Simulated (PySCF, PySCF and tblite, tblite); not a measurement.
# C₆H₁₀ClF: a path driven as ring inversion, and NMR exchange, part 2 of 2

PySCF and tblite. Atoms count from 0. The steps go on from the part before.

### 12 Shieldings, end: revPBE/pcSseg-1

What the job is given:

```
{"job": {"kind": "nmr", "xc": "revPBE", "basis": "pcSseg-1", "pop": false}, "charge": 0, "multiplicity": 1}
F     -1.776047    -0.067109     1.246051
C     -1.345646     0.524562     0.076888
C     -1.018707    -0.569918    -0.938479
C      0.145223    -1.426266    -0.443537
C      1.370841    -0.563257    -0.159577
C      1.034684     0.513035     0.871826
C     -0.106046     1.372301     0.349448
Cl    -0.495661     2.672150     1.519591
H     -2.178908     1.152626    -0.263764
H     -0.768393    -0.096527    -1.889011
H     -1.904745    -1.189761    -1.083874
H     -0.157300    -1.936232     0.472698
H      0.383718    -2.184812    -1.190553
H      2.183098    -1.185684     0.217710
H      1.710551    -0.089983    -1.084081
H      0.725384     0.045907     1.808524
H      1.905311     1.139063     1.071155
H      0.179276     1.877718    -0.576886
```

Standard output:

```text
coarse grid: 15432 points
cycle   1  E = -794.3062419025  dE =  6.850e-01  |g| = 6.385e-01  |ddm| = 3.796e+00
cycle   2  E = -794.1726242541  dE =  1.336e-01  |g| = 1.056e+00  |ddm| = 1.558e+00
cycle   3  E = -794.3954223831  dE = -2.228e-01  |g| = 1.197e-01  |ddm| = 1.015e+00
cycle   4  E = -794.3979019659  dE = -2.480e-03  |g| = 4.718e-02  |ddm| = 1.453e-01
cycle   5  E = -794.3982763719  dE = -3.744e-04  |g| = 1.413e-02  |ddm| = 4.853e-02
cycle   6  E = -794.3983161892  dE = -3.982e-05  |g| = 4.288e-03  |ddm| = 1.946e-02
cycle   7  E = -794.3983199966  dE = -3.807e-06  |g| = 1.393e-03  |ddm| = 6.074e-03
final grid: 144320 points
cycle   8  E = -794.4663204314  dE = -9.521e-05  |g| = 1.411e-02  |ddm| = 5.294e-02
cycle   9  E = -794.4662440881  dE =  7.634e-05  |g| = 2.266e-02  |ddm| = 3.100e-02
cycle  10  E = -794.4663644033  dE = -1.203e-04  |g| = 3.396e-03  |ddm| = 2.117e-02
cycle  11  E = -794.4663663336  dE = -1.930e-06  |g| = 9.779e-04  |ddm| = 4.511e-03
cycle  12  E = -794.4663665284  dE = -1.948e-07  |g| = 1.641e-04  |ddm| = 9.213e-04
cycle  13  E = -794.4663665349  dE = -6.452e-09  |g| = 4.278e-05  |ddm| = 2.464e-04
cycle  14  E = -794.4663665353  dE = -4.252e-10  |g| = 6.869e-06  |ddm| = 5.485e-05
converged SCF energy = -794.4663665353

GIAO shielding tensors (ppm)
atom      isotropic    diamagn.    paramagn.     s11        s22        s33       span
  0 F      381.086     474.393     -93.307    347.868    393.631    401.760     53.892
  1 C       86.934     242.391    -155.458     58.838     77.019    124.944     66.106
  2 C      145.031     248.114    -103.083    140.178    142.036    152.880     12.702
  3 C      158.374     246.360     -87.986    150.169    155.356    169.597     19.428
  4 C      150.335     246.855     -96.520    145.754    149.678    155.574      9.819
  5 C      146.312     245.974     -99.661    129.427    140.119    169.389     39.962
  6 C      113.109     245.536    -132.427     85.174    113.188    140.965     55.790
  7 Cl     750.844    1145.698    -394.854    500.559    683.169   1068.802    568.243
  8 H       26.724      29.389      -2.665     24.710     25.114     30.348      5.638
  9 H       30.378      30.882      -0.504     27.239     28.172     35.722      8.482
 10 H       29.520      29.257       0.263     25.134     27.509     35.916     10.782
 11 H       29.960      30.316      -0.355     26.636     28.331     34.915      8.279
 12 H       30.330      29.182       1.148     25.390     28.122     37.476     12.086
 13 H       29.869      29.181       0.688     24.967     27.867     36.772     11.805
 14 H       30.481      30.653      -0.172     26.599     28.932     35.911      9.312
 15 H       29.576      30.058      -0.482     27.036     28.984     32.708      5.672
 16 H       29.817      29.414       0.403     24.368     29.905     35.178     10.809
 17 H       27.969      30.469      -2.500     22.523     29.707     31.677      9.154
```

Wall time 34 s (1 thread of Arm Neoverse V2, shared host); peak memory 0.75 GiB.

This run: HOMO -6.81 eV, LUMO -0.17 eV; dipole 3.04 D.

### 13 Single-point energy, minimum 1: revPBE/pcSseg-1

What the job is given:

```
{"job": {"kind": "sp", "xc": "revPBE", "basis": "pcSseg-1", "pop": false}, "charge": 0, "multiplicity": 1}
F     -2.102913     0.640473     1.110348
C     -1.348631     0.625576    -0.045675
C     -1.107844    -0.840531    -0.436532
C      0.298844    -1.057774    -0.982724
C      1.357263    -0.729260     0.077359
C      0.928211     0.447255     0.969085
C     -0.021377     1.349617     0.197986
Cl    -0.315789     2.876298     1.083471
H     -1.945640     1.165478    -0.790725
H     -1.853632    -1.156961    -1.166041
H     -1.242573    -1.445947     0.461829
H      0.407066    -2.095725    -1.299488
H      0.441195    -0.432434    -1.866077
H      1.531433    -1.602611     0.706672
H      2.297595    -0.493071    -0.422370
H      0.410269     0.088820     1.860149
H      1.800083     1.013445     1.296262
H      0.413754     1.644481    -0.759096
```

Standard output:

```text
coarse grid: 15432 points
cycle   1  E = -794.2931468750  dE =  6.809e-01  |g| = 6.384e-01  |ddm| = 3.841e+00
cycle   2  E = -794.1666375192  dE =  1.265e-01  |g| = 1.045e+00  |ddm| = 1.538e+00
cycle   3  E = -794.3816582134  dE = -2.150e-01  |g| = 1.174e-01  |ddm| = 9.790e-01
cycle   4  E = -794.3840193603  dE = -2.361e-03  |g| = 4.767e-02  |ddm| = 1.385e-01
cycle   5  E = -794.3844111397  dE = -3.918e-04  |g| = 1.460e-02  |ddm| = 4.947e-02
cycle   6  E = -794.3844548510  dE = -4.371e-05  |g| = 4.210e-03  |ddm| = 2.043e-02
cycle   7  E = -794.3844584559  dE = -3.605e-06  |g| = 1.451e-03  |ddm| = 6.005e-03
final grid: 144320 points
cycle   8  E = -794.4542940132  dE = -1.118e-04  |g| = 1.449e-02  |ddm| = 5.559e-02
cycle   9  E = -794.4542127347  dE =  8.128e-05  |g| = 2.322e-02  |ddm| = 3.197e-02
cycle  10  E = -794.4543409929  dE = -1.283e-04  |g| = 3.807e-03  |ddm| = 2.217e-02
cycle  11  E = -794.4543434980  dE = -2.505e-06  |g| = 1.019e-03  |ddm| = 4.904e-03
cycle  12  E = -794.4543436999  dE = -2.019e-07  |g| = 1.814e-04  |ddm| = 9.390e-04
cycle  13  E = -794.4543437077  dE = -7.764e-09  |g| = 4.771e-05  |ddm| = 2.668e-04
cycle  14  E = -794.4543437082  dE = -5.211e-10  |g| = 9.019e-06  |ddm| = 6.179e-05
converged SCF energy = -794.4543437082
```

Wall time 24 s (1 thread of Arm Neoverse V2, shared host); peak memory 0.53 GiB.

In short: HOMO -6.77 eV, LUMO -0.28 eV; dipole 3.30 D.

**Single-point energy, saddle of leg 2: revPBE/pcSseg-1**

What the job is given:

```
{"job": {"kind": "sp", "xc": "revPBE", "basis": "pcSseg-1", "pop": false}, "charge": 0, "multiplicity": 1}
F     -1.902422     0.404261     1.288152
C     -1.335395     0.634303     0.046559
C     -1.147338    -0.720604    -0.653745
C      0.286041    -1.280617    -0.796669
C      1.417157    -0.601017     0.002898
C      0.937451     0.463357     0.984332
C     -0.023758     1.376940     0.246521
Cl    -0.316728     2.892933     1.152176
H     -2.064336     1.257172    -0.485965
H     -1.589665    -0.655013    -1.647927
H     -1.752456    -1.427975    -0.084172
H      0.250326    -2.335679    -0.524382
H      0.557223    -1.244421    -1.852583
H      1.984096    -1.355227     0.549158
H      2.106792    -0.124418    -0.697099
H      0.420922     0.013918     1.833774
H      1.790709     1.027018     1.362429
H      0.381383     1.675072    -0.723459
```

Standard output:

```text
coarse grid: 15432 points
cycle   1  E = -794.2891262221  dE =  6.709e-01  |g| = 6.372e-01  |ddm| = 3.809e+00
cycle   2  E = -794.1614678937  dE =  1.277e-01  |g| = 1.049e+00  |ddm| = 1.530e+00
cycle   3  E = -794.3767529481  dE = -2.153e-01  |g| = 1.231e-01  |ddm| = 9.850e-01
cycle   4  E = -794.3793786707  dE = -2.626e-03  |g| = 4.779e-02  |ddm| = 1.436e-01
cycle   5  E = -794.3797755490  dE = -3.969e-04  |g| = 1.436e-02  |ddm| = 4.967e-02
cycle   6  E = -794.3798178656  dE = -4.232e-05  |g| = 4.283e-03  |ddm| = 2.045e-02
cycle   7  E = -794.3798216598  dE = -3.794e-06  |g| = 1.417e-03  |ddm| = 6.206e-03
final grid: 144320 points
cycle   8  E = -794.4493311028  dE = -9.502e-05  |g| = 1.395e-02  |ddm| = 5.169e-02
cycle   9  E = -794.4492570379  dE =  7.406e-05  |g| = 2.205e-02  |ddm| = 3.135e-02
cycle  10  E = -794.4493749776  dE = -1.179e-04  |g| = 3.510e-03  |ddm| = 2.169e-02
cycle  11  E = -794.4493771290  dE = -2.151e-06  |g| = 9.665e-04  |ddm| = 4.679e-03
cycle  12  E = -794.4493773111  dE = -1.821e-07  |g| = 1.679e-04  |ddm| = 8.849e-04
cycle  13  E = -794.4493773178  dE = -6.698e-09  |g| = 4.279e-05  |ddm| = 2.549e-04
cycle  14  E = -794.4493773182  dE = -4.052e-10  |g| = 8.809e-06  |ddm| = 5.317e-05
converged SCF energy = -794.4493773182
```

It took 24 s on 1 thread of Arm Neoverse V2, shared host; peak memory 0.53 GiB.

In short: HOMO -6.77 eV, LUMO -0.26 eV; dipole 3.18 D.

### 14 Barriers, rates and exchange

What the job is given:

```
{"job": {"smiles": "F[C@@H]1CCCC[C@@H]1Cl", "charge": 0, "mult": 1, "motion": "ring", "what": "6-membered ring", "atoms": [1, 2, 3, 4, 5, 6], "ring": [1, 2, 3, 4, 5, 6], "study": "path", "level": {"kind": "nmr", "xc": "revPBE", "basis": "pcSseg-1"}, "fields": [90, 250, 900], "first": 4, "seed": 684, "kind": "path"}, "charge": 0, "multiplicity": 1}
F     -2.436954     1.224229    -0.059043
C     -1.168649     0.763092    -0.343597
C     -1.169399    -0.754773    -0.454193
C      0.236189    -1.238583    -0.799288
C      1.234129    -0.774650     0.258336
C      1.217299     0.746793     0.390879
C     -0.182950     1.253980     0.713421
Cl    -0.680364     0.680457     2.336521
H     -0.899144     1.220690    -1.307083
H     -1.885459    -1.057555    -1.219578
H     -1.490230    -1.175546     0.499880
H      0.241546    -2.327405    -0.861801
H      0.527483    -0.844673    -1.776290
H      0.974785    -1.218405     1.220526
H      2.239742    -1.104375    -0.006526
H      1.906771     1.062868     1.174668
H      1.537020     1.204813    -0.548712
H     -0.210574     2.345362     0.770225
```

Standard output:

```text
stationary points (kcal/mol above the start)
  n  kind          group   xTB      DFT    lowest mode
  0  minimum      C1       0.00     0.00     114.8
  1  saddle       C1      10.85    12.68    -208.6
  2  intermediate C1       5.72     7.37      56.0
  3  saddle       C1      10.09    11.11    -203.8
  4  minimum      C1       0.33    -0.26     106.2

GFN2-xTB energies: T/K, barrier G, reaction G (kcal/mol), k forward, k back (1/s)
 150.00    10.79     0.31    0.00055    0.00154
 200.00    10.82     0.29       5.54       11.5
 250.00    10.86     0.27   1.38e+03   2.38e+03
 298.15    10.93     0.26   4.81e+04    7.4e+04
 350.00    11.02     0.24   7.32e+05   1.03e+06
 400.00    11.13     0.22   5.13e+06   6.77e+06
 500.00    11.39     0.19   7.73e+07   9.34e+07

revPBE/pcSseg-1 + D3(BJ) energies: T/K, barrier G, reaction G (kcal/mol), k forward, k back (1/s)
 150.00    12.62    -0.29   1.28e-06   4.88e-07
 200.00    12.64    -0.30     0.0625      0.029
 250.00    12.69    -0.32       40.3         21
 298.15    12.76    -0.34   2.59e+03   1.46e+03
 350.00    12.85    -0.36    6.3e+04   3.77e+04
 400.00    12.96    -0.37   6.17e+05   3.86e+05
 500.00    13.21    -0.41   1.47e+07   9.77e+06
```

Barriers by level (kcal/mol; entropies in cal/(mol K)). Zero-point and thermal terms come from xTB in every row. ΔG‡ leaves symmetry out; the rate counts one path and all 2 saddles; effective ΔG‡, where given, is the barrier that would give that rate by Eyring's equation alone:

```csv
level,ΔE‡,with zero-point,ΔH‡,ΔS‡,ΔG‡ (298 K),ΔE of reaction,k at 298 K (1/s),effective ΔG‡
GFN2-xTB,10.85,10.84,10.61,-1.1,10.93,0.33,4.8e+04,11.07
revPBE/pcSseg-1 + D3(BJ),12.68,12.67,12.44,-1.1,12.76,-0.26,2.6e+03,12.80
```

Sites that the driver pairs across this motion, and where their lines would merge (no couplings; faster rotations or exchange between molecules can average them sooner):

```
nucleus        sites: shielding (ppm)  proton frequency (MHz)  spread (Hz)  coalescence (K)  lines at 298 K
    19F    F0: 349.5; F0 (end): 381.1                     900        26762              347               –
    13C    C4: 158.8; C4 (end): 150.3                     900         1905              304               –
    13C    C2: 151.2; C2 (end): 145.0                     900         1389              299               –
    13C    C3: 153.2; C3 (end): 158.4                     900         1174              297               –
     1H  H17: 27.17; H17 (end): 27.97                     900          723              290               –
    13C      C1: 84.8; C1 (end): 86.9                     900          486              285               –
     1H    H9: 29.96; H9 (end): 30.38                     900          380              282               –
    13C    C5: 144.7; C5 (end): 146.3                     900          375              282               –
```

Rows that set an atom against itself at the end compare its shielding in the two forms.

### 15 What came out

The summary covers parts 1 to 2.

| quantity | value |
| --- | --- |
| barrier (revPBE/pcSseg-1 + D3(BJ)) | ΔE‡ 12.7, ΔG‡(298 K) 12.8 kcal/mol |
| barrier (GFN2-xTB) | ΔE‡ 10.8 kcal/mol |
| rate at 298 K | 2.6e+03 s⁻¹ |
| end of the path | -0.3 kcal/mol from the start |

What this shows: The barrier is 12.7 kcal/mol at the DFT level (xTB: 10.8); with thermal terms and the count of paths the DFT value gives a rate of 2.6e+03 s⁻¹ at 298 K. An error of 1.4 kcal/mol changes that rate tenfold. It was not proven that each saddle links the two ends.
